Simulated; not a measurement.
# FSb (charge +1): ladder of basis sets in Python

How does the energy of FSb (charge +1) converge with the basis? A script is to give a ladder of basis sets; the system is FSb (charge +1).

All numbers are computed with an electronic-structure code, driven from Python. The levels of theory stand in the script.

## 1. The system

Bond lengths: Sb1–F2 2.080 Å.

Input file fsb.xyz:

```xyz
2

Sb    0.00000    0.00000    0.00000
F     0.00000    0.00000    2.08000
```

## 2. The script

File fsb_basis.py:

```python
'''How the energy of FSb(+) converges with the basis.'''

import dft as az


def main() -> None:
    molecule = az.Crystal.molecule_from_extxyz('fsb.xyz')

    base = molecule.calculation().functional('HF').charge(1).spin('collinear', total=1)

    energies = {}
    for basis in ['def2-SVP', 'def2-SVPD', 'def2-TZVP', 'def2-TZVPP']:
        summary = base.basis(gaussian=basis).run().report
        size = summary['n_frozen'] + summary['n_occupied'][0] + summary['n_virtual'][0]
        energies[basis] = (summary['reference_energy_ev'] / 27.211386246, summary['free_energy_ev'] / 27.211386246)
        print(f'{basis:14s} {size:4d} orbitals  reference {energies[basis][0]:14.6f} Ha  total {energies[basis][1]:14.6f} Ha')

    last = energies['def2-TZVPP'][1]
    for basis, (_, total) in energies.items():
        print(f'{basis:14s} lies {27.211386 * (total - last):9.4f} eV above def2-TZVPP')


if __name__ == '__main__':
    main()
```

## 3. The calls as engine input

The package turns the script's settings into the engine's input (first run):

```yaml
crystal:
  periodic: [false, false, false]
  atoms:
    - { symbol: Sb, position_ang: [0.0, 0.0, 0.0] }
    - { symbol: F, position_ang: [0.0, 0.0, 2.08] }
basis:
  gaussian:
    orbitals: def2-SVP
hamiltonian:
  xc: hf
magnetization:
  spin_polarized: true
  initial_magnetization: 1.0
total_charge: 1.0
```

## 4. The run

The run is started by

```sh
$ python fsb_basis.py
```

The log of the run:

```text
def2-SVP         40 orbitals  reference    -338.288561 Ha  total    -338.288561 Ha
def2-SVPD        55 orbitals  reference    -338.302548 Ha  total    -338.302548 Ha
def2-TZVP        81 orbitals  reference    -338.426580 Ha  total    -338.426580 Ha
def2-TZVPP       81 orbitals  reference    -338.426580 Ha  total    -338.426580 Ha
def2-SVP       lies    3.7557 eV above def2-TZVPP
def2-SVPD      lies    3.3751 eV above def2-TZVPP
def2-TZVP      lies    0.0000 eV above def2-TZVPP
def2-TZVPP     lies    0.0000 eV above def2-TZVPP
```

Run time: 7.2 s. Hardware: 1 thread of Arm Neoverse V1, shared host; peak memory 0.19 GiB.

## 5. Inputs of later runs

The engine's inputs for the other runs:

Run 2, against run 1:

```diff
@@ -8 +8 @@
-    orbitals: def2-SVP
+    orbitals: def2-SVPD
```

Run 3, against run 1:

```diff
@@ -8 +8 @@
-    orbitals: def2-SVP
+    orbitals: def2-TZVP
```

Run 4, against run 1:

```diff
@@ -8 +8 @@
-    orbitals: def2-SVP
+    orbitals: def2-TZVPP
```

## 6. What each run gave

The 4 runs, in the order started:

```
run       basis  energy (eV)  <S²>  SCF cycles  CPU time (s)
  1    def2-SVP   -9205.3007  0.76         170          0.83
  2   def2-SVPD   -9205.6813  0.76         172           1.5
  3   def2-TZVP   -9209.0564  0.76         136           2.1
  4  def2-TZVPP   -9209.0564  0.76         136           2.1
```

## 7. Outcome

```
                           quantity                      value
                      runs compared                          4
change of the total from set to set  -0.381, -3.375, +0.000 eV
```

**Reading.** Against def2-SVP: def2-SVPD -14.0 mHa, def2-TZVP -138.0 mHa and def2-TZVPP -138.0 mHa. The last step alone is +0.00 mHa (these two sets differ little on atoms other than hydrogen). From the first set to the last the time grows from 0.8 to 2.1 s. Caveats:
- The drop along the ladder measures the basis error, and is no property of the molecule.
- The geometry is a force-field or estimated start, not a minimum of this method, and the last set is no limit. Much of the fall in a total is atomic energy, which cancels in bond and reaction energies.
- def2 sets replace the cores of elements past krypton by effective core potentials.
- The species is open-shell (spin multiplicity 2).
- The spin state was assumed, and another may lie lower.
